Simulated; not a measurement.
# CaTl2Ga2B: a trial structure relaxed, part 2 of 4

Aim: relax a trial structure of CaTl2Ga2B and see where it ends.

DFT PBE, scalar-relativistic, plane waves, PAW. Earlier steps stand in the parts before.

## (3) Rough relaxation on the coarse mesh

input.yaml

```yaml
crystal:
  lattice:
    - [3.32619804, 0.0, 0.0]
    - [-1.66309902, 2.880572, 0.0]
    - [0.0, 0.0, 15.26956821]
  atoms:
    - { symbol: Ca, position: [0.33333333, 0.66666667, 0.42790867] }
    - { symbol: Tl, position: [0.0, 0.0, 0.0] }
    - { symbol: Tl, position: [0.0, 0.0, 0.64508746] }
    - { symbol: Ga, position: [0.66666667, 0.33333333, 0.25872157] }
    - { symbol: Ga, position: [0.66666667, 0.33333333, 0.82254373] }
    - { symbol: B, position: [0.33333333, 0.66666667, 0.13891406] }
basis:
  ecutwfc: 420
kpoints:
  mp_grid: { grid: [6, 6, 1] }
hamiltonian:
  xc: pbe
scf:
  occupations: { method: gaussian, width: 0.1 }
  lower_state_search: "off"
output:
  forces: true
  stress: true
  eigenvalues: true
relax:
  adjacent_minimum: "off"
  f_tol: 0.04
  max_steps: 70
  cell: { stress_tol: 0.4 }
```

Started as:

```console
> dft run input.yaml --threads 1 --pin off --max-ram 2560MiB --backend cpu --events-out ev --progress --plain --runs-dir out
```

What it wrote:

```text
Warning: RAYON_NUM_THREADS=1 ignored (pool sized by the plan → 1); use --threads N
Engine: dft, x86_64-unknown-linux-gnu
Pseudopotentials: kind: paw
Pseudopotential: Ca, paw, valence charge 10, recommended cutoff 420 eV (normal), Ca.paw
Pseudopotential: Tl, paw, valence charge 13, recommended cutoff 420 eV (normal), Tl.paw
Pseudopotential: Ga, paw, valence charge 13, recommended cutoff 420 eV (normal), Ga.paw
Pseudopotential: B, paw, valence charge 3, recommended cutoff 420 eV (normal), B.paw
Functional definition: PBE
  parameter kappa = 0.804
  parameter beta = 0.06672455060314922
  exchange = pbe_x(kappa = kappa, mu = beta*pi^2/3)
  correlation = pbe_c(beta = beta)
Crystal: 6 atoms, lattice volume = 146.303 Å³
Basis set: ecut = 420 eV, 2871 PW (Γ), exchange–correlation on 48×48×216 points (8 copies of the dense FFT grid, shifted against one another)
Bands: 39, of which v1, the nominal top of the filled ones, is band 33 counted from 1 (32 counted from 0)
Symmetry: 6 space group operations
Space group: P3m1 (ITA 156), of the structure as read, at distance tolerance 5.3e-5 Å
k-points: 7 of 36 (time reversal used)
Non-local potential: Ca, projectors of the file, l = 0: 3, l = 1: 2, l = 2: 2
Non-local potential: Tl, projectors of the file, l = 0: 2, l = 1: 2, l = 2: 2, l = 3: 1
Non-local potential: Ga, projectors of the file, l = 0: 2, l = 1: 2, l = 2: 3, l = 3: 1
Non-local potential: B, projectors of the file, l = 0: 2, l = 1: 2, l = 2: 1
PAW form: soft (Blöchl's): semilocal exchange-correlation on the pseudo side does not see the compensation charge
PAW one-centre angular grid: Ca, 110 points (default); XC on 64 Gauss nodes
PAW one-centre angular grid: Tl, 590 points (default); XC on 64 Gauss nodes
PAW one-centre angular grid: Ga, 590 points (default); XC on 64 Gauss nodes
PAW one-centre angular grid: B, 110 points (default); XC on 64 Gauss nodes
Initial density: superposition of atomic densities (neutral atoms: chi_scale 0, normalization atom), corrected by the library's trained network
Initial wavefunctions: pseudopotential atomic-orbital guess
Functional: x = pbe(κ = 0.804, μ = 0.2195149727645171), c = pbe(β = 0.06672455060314922)
SCF iter   1: F=—  HF=-32423.835755 eV  |F-HF|=—  |Δ(HF+E_count)|=         —  Δρ=4.64e-3  dr2=8.58e-1  ethr=1.77e-3  ⟨swp⟩=8.7  Hψ=1214  notcnv=0
preconditioner: auto → Kerker (q_TF=auto, 2.383 Å⁻¹)  [metal: Δε(μ)=0.035 eV  Ē_g=13.300 eV  σ=0.100 eV  W_gap=0.19  n_scr=40 (ndim 8)  ℏωp=24.4 eV  f_vac=0.000  D(μ)=5.43/eV (n_scr^D=54)]
SCF iter   2: F=—  HF=-32423.820509 eV  |F-HF|=—  |Δ(HF+E_count)|=   1.52e-2  Δρ=2.09e-3  dr2=1.61e-1  ethr=1.32e-3  ⟨swp⟩=1.0  Hψ=329  notcnv=0  defer=2
SCF iter   3: F=—  HF=-32423.814570 eV  |F-HF|=—  |Δ(HF+E_count)|=   5.94e-3  Δρ=1.03e-3  dr2=2.40e-2  ethr=2.48e-4  ⟨swp⟩=1.1  Hψ=267  notcnv=0  defer=3
SCF iter   4: F=—  HF=-32423.813288 eV  |F-HF|=—  |Δ(HF+E_count)|=   1.28e-3  Δρ=3.49e-4  dr2=1.38e-3  ethr=3.69e-5  ⟨swp⟩=1.1  Hψ=268  notcnv=0  defer=3
SCF iter   5: F=—  HF=-32423.813199 eV  |F-HF|=—  |Δ(HF+E_count)|=   8.90e-5  Δρ=1.79e-4  dr2=1.28e-4  ethr=2.12e-6  ⟨swp⟩=2.0  Hψ=396  notcnv=0  defer=3
SCF iter   6: F=—  HF=-32423.813173 eV  |F-HF|=—  |Δ(HF+E_count)|=   2.59e-5  Δρ=9.45e-5  dr2=3.96e-5  ethr=1.97e-7  ⟨swp⟩=2.0  Hψ=346  notcnv=0  defer=3
SCF iter   7: F=—  HF=-32423.813157 eV  |F-HF|=—  |Δ(HF+E_count)|=   1.62e-5  Δρ=2.27e-5  dr2=3.01e-6  ethr=6.09e-8  ⟨swp⟩=2.0  Hψ=349  notcnv=0  defer=4
SCF iter   8: F=—  HF=-32423.813157 eV  |F-HF|=—  |Δ(HF+E_count)|=   1.10e-7  Δρ=6.75e-6  dr2=2.23e-7  ethr=4.62e-9  ⟨swp⟩=2.0  Hψ=350  notcnv=0  defer=4
SCF iter   9: F=-32423.813157 eV  HF=-32423.813157 eV  |F-HF|=8.12e-8  |Δ(HF+E_count)|=  8.88e-10  Δρ=3.59e-6  dr2=7.46e-8  ethr=1.54e-10  ⟨swp⟩=8.0  Hψ=1099  notcnv=0
SCF 1 converged in 9 iterations: F = -32423.813157 eV  dr2 = 7.46e-8
relax step   1: F+E_penalty+E_count = -32423.81315698 eV  Δ(F+E_penalty+E_count) = +0.000e0 eV  max|allowed force component| = 1.039e0 eV/Å  Δτ_max = 0.0000 Å  P = -1.519 GPa  Ω = 146.303 Å³  (9 SCF iters, dr2 threshold 1.00e-7 eV, accepted)
Crystal: 6 atoms, lattice volume = 142.735 Å³
Basis set: ecut = 420 eV, 2821 PW (Γ), exchange–correlation on 48×48×216 points (8 copies of the dense FFT grid, shifted against one another)
Initial density: handed on by an earlier stage of this run
Initial wavefunctions: those handed on with the density
iter 1 solved again at ethr=1.98e-3 eV; its pass at ethr=3.10e-3 eV (dr2=1.29e0 eV) is discarded
SCF iter   1: F=—  HF=-32424.517008 eV  |F-HF|=—  |Δ(HF+E_count)|=         —  Δρ=9.02e-3  dr2=1.31e0  ethr=1.98e-3  ⟨swp⟩=1.0  Hψ=1639  notcnv=0
preconditioner: auto → Kerker (q_TF=auto, 2.393 Å⁻¹)  [metal: Δε(μ)=0.075 eV  Ē_g=13.195 eV  σ=0.100 eV  W_gap=0.39  n_scr=40 (ndim 8)  ℏωp=24.7 eV  f_vac=0.000  D(μ)=4.02/eV (n_scr^D=28)]
SCF iter   2: F=—  HF=-32424.462433 eV  |F-HF|=—  |Δ(HF+E_count)|=   5.46e-2  Δρ=4.74e-3  dr2=4.88e-1  ethr=1.98e-3  ⟨swp⟩=1.4  Hψ=276  notcnv=0
preconditioner: auto → Resta (q_TF=auto, 2.393 Å⁻¹)  ε∞=4.5  [insulator: Δε(μ)=0.102 eV  Ē_g=13.245 eV  σ=0.100 eV  W_gap=0.52  n_scr=40 (ndim 8)  ℏωp=24.7 eV  f_vac=0.000  D(μ)=4.05/eV (n_scr^D=28)  ε∞_Penn≈4.5]
SCF iter   3: F=—  HF=-32424.453343 eV  |F-HF|=—  |Δ(HF+E_count)|=   9.09e-3  Δρ=3.47e-3  dr2=3.92e-1  ethr=7.51e-4  ⟨swp⟩=2.7  Hψ=335  notcnv=0
SCF iter   4: F=—  HF=-32424.435270 eV  |F-HF|=—  |Δ(HF+E_count)|=   1.81e-2  Δρ=7.83e-4  dr2=6.67e-3  ethr=6.03e-4  ⟨swp⟩=1.1  Hψ=327  notcnv=0
SCF iter   5: F=—  HF=-32424.434195 eV  |F-HF|=—  |Δ(HF+E_count)|=   1.08e-3  Δρ=4.53e-4  dr2=9.00e-4  ethr=1.03e-5  ⟨swp⟩=2.0  Hψ=397  notcnv=0
SCF iter   6: F=—  HF=-32424.434100 eV  |F-HF|=—  |Δ(HF+E_count)|=   9.45e-5  Δρ=2.59e-4  dr2=7.31e-4  ethr=1.38e-6  ⟨swp⟩=2.0  Hψ=407  notcnv=0
SCF iter   7: F=—  HF=-32424.434054 eV  |F-HF|=—  |Δ(HF+E_count)|=   4.58e-5  Δρ=7.80e-5  dr2=2.15e-5  ethr=1.12e-6  ⟨swp⟩=1.1  Hψ=266  notcnv=0
SCF iter   8: F=—  HF=-32424.434071 eV  |F-HF|=—  |Δ(HF+E_count)|=   1.67e-5  Δρ=4.16e-5  dr2=4.69e-6  ethr=3.31e-8  ⟨swp⟩=2.0  Hψ=474  notcnv=0
SCF iter   9: F=-32424.434069 eV  HF=-32424.434069 eV  |F-HF|=1.40e-7  |Δ(HF+E_count)|=   1.70e-6  Δρ=1.24e-5  dr2=2.74e-7  ethr=9.23e-10  ⟨swp⟩=8.6  Hψ=1512  notcnv=0
SCF 2 converged in 9 iterations: F = -32424.434069 eV  dr2 = 2.74e-7
relax step   2: F+E_penalty+E_count = -32424.43406934 eV  Δ(F+E_penalty+E_count) = -6.209e-1 eV  max|allowed force component| = 7.281e-1 eV/Å  Δτ_max = 0.1686 Å  P = -0.947 GPa  Ω = 142.735 Å³  energy of the carried Pulay correction = +9.534e-4 eV  (9 SCF iters, dr2 threshold 6.00e-7 eV, accepted)
Crystal: 6 atoms, lattice volume = 138.269 Å³
Basis set: ecut = 420 eV, 2711 PW (Γ), exchange–correlation on 48×48×216 points (8 copies of the dense FFT grid, shifted against one another)
SCF iter   1: F=—  HF=-32424.918129 eV  |F-HF|=—  |Δ(HF+E_count)|=         —  Δρ=1.71e-2  dr2=4.25e0  ethr=3.10e-3  ⟨swp⟩=10.4  Hψ=1410  notcnv=0
preconditioner: auto → Kerker (q_TF=auto, 2.406 Å⁻¹)  [metal: Δε(μ)=0.024 eV  Ē_g=13.272 eV  σ=0.100 eV  W_gap=0.14  n_scr=40 (ndim 8)  ℏωp=25.1 eV  f_vac=0.000  D(μ)=9.24/eV (n_scr^D=92)]
SCF iter   2: F=—  HF=-32424.801364 eV  |F-HF|=—  |Δ(HF+E_count)|=   1.17e-1  Δρ=8.50e-3  dr2=1.07e0  ethr=3.10e-3  ⟨swp⟩=1.6  Hψ=335  notcnv=0
SCF iter   3: F=—  HF=-32424.765190 eV  |F-HF|=—  |Δ(HF+E_count)|=   3.62e-2  Δρ=2.98e-3  dr2=5.39e-2  ethr=1.65e-3  ⟨swp⟩=2.7  Hψ=293  notcnv=0
SCF iter   4: F=—  HF=-32424.755016 eV  |F-HF|=—  |Δ(HF+E_count)|=   1.02e-2  Δρ=1.36e-3  dr2=1.61e-2  ethr=8.29e-5  ⟨swp⟩=2.1  Hψ=513  notcnv=0  defer=1
SCF iter   5: F=—  HF=-32424.752738 eV  |F-HF|=—  |Δ(HF+E_count)|=   2.28e-3  Δρ=7.56e-4  dr2=3.69e-3  ethr=2.47e-5  ⟨swp⟩=2.1  Hψ=397  notcnv=0  defer=1
SCF iter   6: F=—  HF=-32424.752016 eV  |F-HF|=—  |Δ(HF+E_count)|=   7.22e-4  Δρ=2.40e-4  dr2=2.93e-4  ethr=5.67e-6  ⟨swp⟩=2.0  Hψ=462  notcnv=0  defer=1
SCF iter   7: F=—  HF=-32424.751993 eV  |F-HF|=—  |Δ(HF+E_count)|=   2.26e-5  Δρ=8.93e-5  dr2=5.74e-5  ethr=4.51e-7  ⟨swp⟩=2.0  Hψ=334  notcnv=0  defer=9
SCF iter   8: F=—  HF=-32424.751992 eV  |F-HF|=—  |Δ(HF+E_count)|=   1.35e-6  Δρ=3.83e-5  dr2=3.90e-6  ethr=8.83e-8  ⟨swp⟩=2.0  Hψ=430  notcnv=0  defer=9
SCF iter   9: F=—  HF=-32424.751991 eV  |F-HF|=—  |Δ(HF+E_count)|=   6.69e-7  Δρ=2.07e-5  dr2=9.83e-7  ethr=9.23e-10  ⟨swp⟩=12.4  Hψ=1581  notcnv=0
SCF iter  10: F=-32424.751991 eV  HF=-32424.751991 eV  |F-HF|=1.10e-7  |Δ(HF+E_count)|=   2.88e-7  Δρ=5.40e-6  dr2=1.61e-7  ethr=9.23e-10  ⟨swp⟩=5.3  Hψ=1177  notcnv=0
SCF 3 converged in 10 iterations: F = -32424.751991 eV  dr2 = 1.61e-7
relax step   3: F+E_penalty+E_count = -32424.75199071 eV  Δ(F+E_penalty+E_count) = -3.179e-1 eV  max|allowed force component| = 2.122e-1 eV/Å  Δτ_max = 0.1973 Å  P = +1.479 GPa  Ω = 138.269 Å³  energy of the carried Pulay correction = +2.181e-3 eV  (10 SCF iters, dr2 threshold 6.00e-7 eV, accepted)
[... 15 lines left out ...]
relax step   4: F+E_penalty+E_count = -32425.17651665 eV  Δ(F+E_penalty+E_count) = -4.245e-1 eV  max|allowed force component| = 6.437e-1 eV/Å  Δτ_max = 0.1919 Å  P = +0.421 GPa  Ω = 141.833 Å³  energy of the carried Pulay correction = +1.198e-3 eV  (11 SCF iters, dr2 threshold 6.00e-7 eV, accepted)
[... 15 lines left out ...]
relax step   5: F+E_penalty+E_count = -32425.68813565 eV  Δ(F+E_penalty+E_count) = -5.116e-1 eV  max|allowed force component| = 3.709e-1 eV/Å  Δτ_max = 0.1951 Å  P = +0.433 GPa  Ω = 142.153 Å³  energy of the carried Pulay correction = +1.111e-3 eV  (10 SCF iters, dr2 threshold 6.00e-7 eV, accepted)
[... 17 lines left out ...]
relax step   6: F+E_penalty+E_count = -32425.90555603 eV  Δ(F+E_penalty+E_count) = -2.174e-1 eV  max|allowed force component| = 2.667e-1 eV/Å  Δτ_max = 0.1248 Å  P = +0.752 GPa  Ω = 140.097 Å³  energy of the carried Pulay correction = +1.674e-3 eV  (11 SCF iters, dr2 threshold 6.00e-7 eV, accepted)
[... 15 lines left out ...]
relax step   7: F+E_penalty+E_count = -32425.92188384 eV  Δ(F+E_penalty+E_count) = -1.633e-2 eV  max|allowed force component| = 3.038e-1 eV/Å  Δτ_max = 0.1773 Å  P = -0.477 GPa  Ω = 142.189 Å³  energy of the carried Pulay correction = +1.102e-3 eV  (10 SCF iters, dr2 threshold 6.00e-7 eV, accepted)
[... 14 lines left out ...]
relax step   8: F+E_penalty+E_count = -32425.94168601 eV  Δ(F+E_penalty+E_count) = -1.980e-2 eV  max|allowed force component| = 7.693e-2 eV/Å  Δτ_max = 0.0846 Å  P = -0.073 GPa  Ω = 141.239 Å³  energy of the carried Pulay correction = +1.360e-3 eV  (9 SCF iters, dr2 threshold 6.00e-7 eV, accepted)
[... 12 lines left out ...]
relax step   9: F+E_penalty+E_count = -32425.94289288 eV  Δ(F+E_penalty+E_count) = -1.207e-3 eV  max|allowed force component| = 8.547e-3 eV/Å  Δτ_max = 0.0228 Å  P = -0.016 GPa  Ω = 140.813 Å³  energy of the carried Pulay correction = +1.477e-3 eV  (8 SCF iters, dr2 threshold 3.70e-7 eV, accepted)
Basis set: ecut = 420 eV, 2763 PW (Γ), exchange–correlation on 54×54×160 points (8 copies of the dense FFT grid, shifted against one another)
Initial wavefunctions: pseudopotential atomic-orbital guess (no wavefunctions were taken with the density)
iter 1 solved again at ethr=1.30e-5 eV; its pass at ethr=3.10e-3 eV (dr2=8.43e-3 eV) is discarded
SCF iter   1: F=—  HF=-32425.944050 eV  |F-HF|=—  |Δ(HF+E_count)|=         —  Δρ=1.67e-3  dr2=4.44e-4  ethr=1.30e-5  ⟨swp⟩=2.0  Hψ=1545  notcnv=0
preconditioner: auto → Kerker (q_TF=auto, 2.398 Å⁻¹)  [metal: Δε(μ)=0.057 eV  Ē_g=13.427 eV  σ=0.100 eV  W_gap=0.32  n_scr=38 (ndim 8)  ℏωp=24.8 eV  f_vac=0.000  D(μ)=5.29/eV (n_scr^D=50)]
SCF iter   2: F=—  HF=-32425.959585 eV  |F-HF|=—  |Δ(HF+E_count)|=   1.55e-2  Δρ=8.74e-4  dr2=6.45e-5  ethr=6.84e-7  ⟨swp⟩=2.0  Hψ=470  notcnv=0
SCF iter   3: F=—  HF=-32425.964156 eV  |F-HF|=—  |Δ(HF+E_count)|=   4.57e-3  Δρ=3.21e-4  dr2=8.83e-6  ethr=9.92e-8  ⟨swp⟩=2.0  Hψ=470  notcnv=0
SCF iter   4: F=—  HF=-32425.964840 eV  |F-HF|=—  |Δ(HF+E_count)|=   6.84e-4  Δρ=8.61e-5  dr2=3.33e-6  ethr=1.36e-8  ⟨swp⟩=2.0  Hψ=469  notcnv=0
SCF iter   5: F=—  HF=-32425.964877 eV  |F-HF|=—  |Δ(HF+E_count)|=   3.66e-5  Δρ=1.94e-5  dr2=6.49e-7  ethr=5.12e-9  ⟨swp⟩=2.0  Hψ=320  notcnv=0
SCF iter   6: F=—  HF=-32425.964879 eV  |F-HF|=—  |Δ(HF+E_count)|=   1.62e-6  Δρ=6.66e-6  dr2=2.06e-7  ethr=9.99e-10  ⟨swp⟩=2.0  Hψ=375  notcnv=0
SCF iter   7: F=—  HF=-32425.964878 eV  |F-HF|=—  |Δ(HF+E_count)|=   5.60e-8  Δρ=3.66e-6  dr2=3.48e-8  ethr=3.17e-10  ⟨swp⟩=2.0  Hψ=343  notcnv=0
SCF iter   8: F=-32425.964879 eV  HF=-32425.964879 eV  |F-HF|=7.39e-10  |Δ(HF+E_count)|=   5.83e-8  Δρ=8.80e-7  dr2=2.38e-9  ethr=5.91e-12  ⟨swp⟩=2.7  Hψ=992  notcnv=0
SCF 10 converged in 8 iterations: F = -32425.964879 eV  dr2 = 2.38e-9
relax step  10: F+E_penalty+E_count = -32425.96487851 eV  Δ(F+E_penalty+E_count) = -2.199e-2 eV  max|allowed force component| = 1.238e-2 eV/Å  Δτ_max = 0.0000 Å  P = +0.239 GPa  Ω = 140.813 Å³  stress off target by 3.67e-1 GPa  SCF on the basis re-selected at this cell (its energy is not comparable with the rows above)  (8 SCF iters)
basis re-selected at this cell: Δ(F+E_penalty+E_count) = -2.199e-2 eV, ΔP = +0.254 GPa vs the last step (what re-selecting the basis moved, of the pressure what is left beyond the Pulay correction that the steps carried, after the strain that the cell walked since its last selection, with what the two solves' SCF thresholds leave and, on support functions, any second-order correction that the steps lacked; it is no measure of the basis error at this ecutwfc). The dense FFT grid was sized anew with the basis: this SCF ran on 27×27×80 points, the steps before it on 24×24×108, so part of this shift can come from that change (see relax.cell in the input reference). This SCF's stress stands 3.67e-1 GPa from its target on what of the cell is left free (relax.cell.stress_tol is 4.00e-1 GPa) and its largest allowed force component is 1.24e-2 eV/Å (relax.f_tol is 4.00e-2 eV/Å): within both
SCF converged after 8 iterations
Free energy (F): -32425.964879 eV
Harris-Foulkes:  -32425.964879 eV  (|F-HF|=7.39e-10)
Internal energy: -32425.938173 eV  (E = F + TS)
E sigma→0 (E₀):  -32425.951526 eV
Entropy (-TS):   -0.026706 eV (-4.451 meV/atom)
Fermi energy:    8.578948 eV
--- Per-component energies (eV) ---
  E_band       = -243.715772
  E_kinetic    = 1218.678352
  E_local      = -6858.953274  (includes V_loc(G=0)·N_el)
  E_nonlocal   = 1554.482414
  E_hartree    = 2937.658075
  E_xc         = -766.853094
  E_vxc        = -606.637280  (∫ρ·V_xc dr)
  E_paw        = -25237.901128  (= ΣΔE_a)
  E_vpaw       = -1426.602248  (= ΣTr[D̂ρ^β])
  E_aug_tail   = -0.000180  (compensation charges beyond the density's cutoff)
  E_ewald      = -5273.049338
  E_smearing   = -0.026706  (= −TS)
  E_closure    = 0.000000  (closes the sum)
  Σ components = -32425.964879   (vs F -32425.964879, Δ=0.00e0)
--- Forces (eV/Å), atoms counted from 1 ---
  atom   1  Ca     0.00000000     0.00000000    -0.00286507
  atom   2  Tl     0.00000000     0.00000000    -0.00026642
  atom   3  Tl     0.00000000     0.00000000     0.00673424
  atom   4  Ga     0.00000000     0.00000000    -0.01004319
  atom   5  Ga    -0.00000000    -0.00000000    -0.00593537
  atom   6  B     -0.00000000    -0.00000000     0.01238079
  max |Σ_I F_I| component: 4.97e-6 eV/Å
--- Stress (GPa, compression-positive) ---
        0.366650      -0.000000      -0.000000
       -0.000000       0.366650       0.000000
       -0.000000       0.000000      -0.017522
  P = ⅓ Tr σ = 0.2386 GPa (2.386 kbar)
--- Band table (eV; the first three rows and the last of 7) ---
  k-point 0: bands = ["-32.9117", "-13.9024", "-13.8898", "-13.8898", "-6.2067", "-6.2067", "-6.1996", "-6.1933", "-6.1933", "-5.7822", "-5.6802", "-5.6802", "-5.6555", "-5.6555", "-2.8921", "-2.8641", "-2.8641", "-2.7338", "-2.7338", "-2.6910", "-2.6499", "-2.6499", "-2.5166", "-2.5166", "-1.6725", "-0.3801", "1.2294", "4.1417", "5.5307", "8.7729", "9.1544", "9.1544", "10.1593", "11.1288", "11.1288", "12.5153", "12.5278", "12.5278", "13.2205"]
  k-point 1: bands = ["-32.9076", "-13.9326", "-13.8997", "-13.8953", "-6.2097", "-6.1999", "-6.1989", "-6.1932", "-6.1923", "-5.7711", "-5.6880", "-5.6803", "-5.6574", "-5.6401", "-2.9015", "-2.8423", "-2.8095", "-2.7823", "-2.7385", "-2.6862", "-2.6385", "-2.5983", "-2.5901", "-2.5273", "-1.2625", "0.0365", "1.6189", "4.4335", "5.9681", "7.2422", "8.5529", "8.9965", "9.8079", "10.4233", "11.0609", "11.4262", "12.0151", "12.0853", "12.3306"]
  k-point 2: bands = ["-32.8996", "-14.0168", "-13.9196", "-13.8810", "-6.2164", "-6.2091", "-6.1993", "-6.1809", "-6.1774", "-5.7538", "-5.7033", "-5.6826", "-5.6581", "-5.6068", "-2.9745", "-2.8763", "-2.7738", "-2.7547", "-2.7473", "-2.7185", "-2.6711", "-2.5502", "-2.5460", "-2.4654", "-0.0926", "1.2231", "2.6862", "4.3220", "5.2236", "6.9448", "7.3656", "7.7081", "8.2474", "9.3310", "10.3429", "10.7942", "10.9195", "11.2803", "12.3587"]
  k-point 6: bands = ["-32.8935", "-14.0075", "-14.0068", "-13.8704", "-6.2116", "-6.2087", "-6.1913", "-6.1849", "-6.1784", "-5.7298", "-5.7068", "-5.6945", "-5.6475", "-5.6027", "-2.9233", "-2.8562", "-2.7606", "-2.7542", "-2.7278", "-2.7042", "-2.6754", "-2.5781", "-2.5520", "-2.5140", "2.5172", "2.6257", "2.9661", "3.4389", "4.0039", "5.9149", "7.0140", "7.2604", "7.6115", "8.3233", "8.8058", "9.7602", "9.9951", "10.2489", "12.1897"]
--- Relaxed structure (9 steps of the walk, 9 accepted, 1 SCFs on fresh bases) ---
  F+E_penalty+E_count = -32425.96487851 eV   max|allowed force component| = 1.238e-2 eV/Å   (the final SCF, on the basis selected at the relaxed cell)
  cell:  # Å, volume = 140.8127 Å³
    - [3.7605792411476466, -7.780676604319841e-33, -4.965166882795975e-17]
    - [-1.8802896205738233, 3.256757155778269, 2.4825834413979866e-17]
    - [-2.279357797936335e-16, 2.674992223437781e-32, 11.497450919186248]
  atoms:
    - { symbol: Ca, position: [0.33333333333333326, 0.6666666666666666, 0.4184553076745994] }
    - { symbol: Tl, position: [8.412119166408412e-18, 4.570824442644479e-33, 0.014293782358126384] }
    - { symbol: Tl, position: [-3.7848961670596356e-18, 1.5818161614919556e-33, 0.6386562051651788] }
    - { symbol: Ga, position: [0.6666666666666665, 0.3333333333333333, 0.21311394114321053] }
    - { symbol: Ga, position: [0.6666666666666665, 0.3333333333333333, 0.8182216487524216] }
    - { symbol: B, position: [0.3333333333333333, 0.6666666666666666, 0.1904346049064632] }
```

Run time: 1.7 min. Hardware: 1 thread of Intel Xeon at 2.50GHz (Skylake/Cascade Lake), shared host; peak memory 0.42 GiB.

Step by step:

```
step  E - E(step 1) (eV/cell)  largest force component (eV/Å)  pressure (GPa)  volume (Å³)
   1                   0.0000                          1.0387           -1.52       146.30
   2                  -0.6209                          0.7281           -0.95       142.74
   3                  -0.9388                          0.2122            1.48       138.27
   4                  -1.3634                          0.6437            0.42       141.83
   5                  -1.8750                          0.3709            0.43       142.15
   6                  -2.0924                          0.2667            0.75       140.10
   7                  -2.1087                          0.3038           -0.48       142.19
   8                  -2.1285                          0.0769           -0.07       141.24
   9                  -2.1297                          0.0085           -0.02       140.81
  10                  -2.1517                          0.0124            0.24       140.81
```

Step 1 is the start. Step 10 repeats the geometry before it on a plane-wave basis chosen anew for that cell, so its energy need not be comparable with the rows above.

|  | before | after | change |
| --- | --- | --- | --- |
| a (Å) | 3.326 | 3.761 | +13.1 % |
| b (Å) | 3.326 | 3.761 | +13.1 % |
| c (Å) | 15.270 | 11.497 | -24.7 % |
| volume (Å³/atom) | 24.38 | 23.47 | -3.8 % |
| shortest distance (Å) | 2.652 | 2.187 | -17.6 % |
| space group (0.01 Å) | P3m1 | P3m1 | same |

The run keeps the 6 symmetry operations of the start, so it could not have lowered the symmetry.

## (4) Coarse relaxation, continued

The end of the coarse run is made exact in the group found at a tolerance of 0.06 Å and reduced to its primitive cell.

input.yaml

```yaml
crystal:
  lattice:
    - [3.7605792411, 0.0, 0.0]
    - [-1.8802896206, 3.2567571558, 0.0]
    - [0.0, 0.0, 11.4974509192]
  atoms:
    - { symbol: Ca, position: [0.3333333333, 0.6666666667, 0.4184553077] }
    - { symbol: Tl, position: [0.0, 0.0, 0.0142937824] }
    - { symbol: Tl, position: [0.0, 0.0, 0.6386562052] }
    - { symbol: Ga, position: [0.6666666667, 0.3333333333, 0.2131139411] }
    - { symbol: Ga, position: [0.6666666667, 0.3333333333, 0.8182216488] }
    - { symbol: B, position: [0.3333333333, 0.6666666667, 0.1904346049] }
basis:
  ecutwfc: 420
kpoints:
  mp_grid: { grid: [6, 6, 2] }
hamiltonian:
  xc: pbe
scf:
  occupations: { method: gaussian, width: 0.1 }
  lower_state_search: "off"
output:
  forces: true
  stress: true
  eigenvalues: true
relax:
  adjacent_minimum: "off"
  f_tol: 0.04
  max_steps: 70
  cell: { stress_tol: 0.4 }
```

Started as:

```console
> dft run input.yaml --threads 1 --pin off --max-ram 2560MiB --backend cpu --events-out ev --progress --plain --runs-dir out
```

What it wrote, shortened:

```text
[...]
relax step   4: F+E_penalty+E_count = -32425.98165638 eV  Δ(F+E_penalty+E_count) = -8.066e-4 eV  max|allowed force component| = 2.175e-2 eV/Å  Δτ_max = 0.0000 Å  P = +0.121 GPa  Ω = 143.626 Å³  stress off target by 1.28e-1 GPa  SCF on the basis re-selected at this cell (its energy is not [...]
SCF converged after 6 iterations
Free energy (F): -32425.981656 eV
[...]
E sigma→0 (E₀):  -32425.974318 eV
[...]
    - { symbol: Tl, position: [2.709021415802136e-33, 5.7822287972674776e-33, 0.019208433182267944] }
    - { symbol: Tl, position: [-1.627650182204922e-33, -2.8911143986313166e-33, 0.6307882532226814] }
    - { symbol: Ga, position: [0.6666666666666666, 0.3333333333333333, 0.2146601447110935] }
    - { symbol: Ga, position: [0.6666666666666666, 0.3333333333333333, 0.8142853825829989] }
    - { symbol: B, position: [0.3333333333333333, 0.6666666666666666, 0.19629280127502713] }
```

Wall time 54 s (1 thread of Intel Xeon at 2.50GHz (Skylake/Cascade Lake), shared host); peak memory 0.43 GiB.

[end of part 2 of 4]
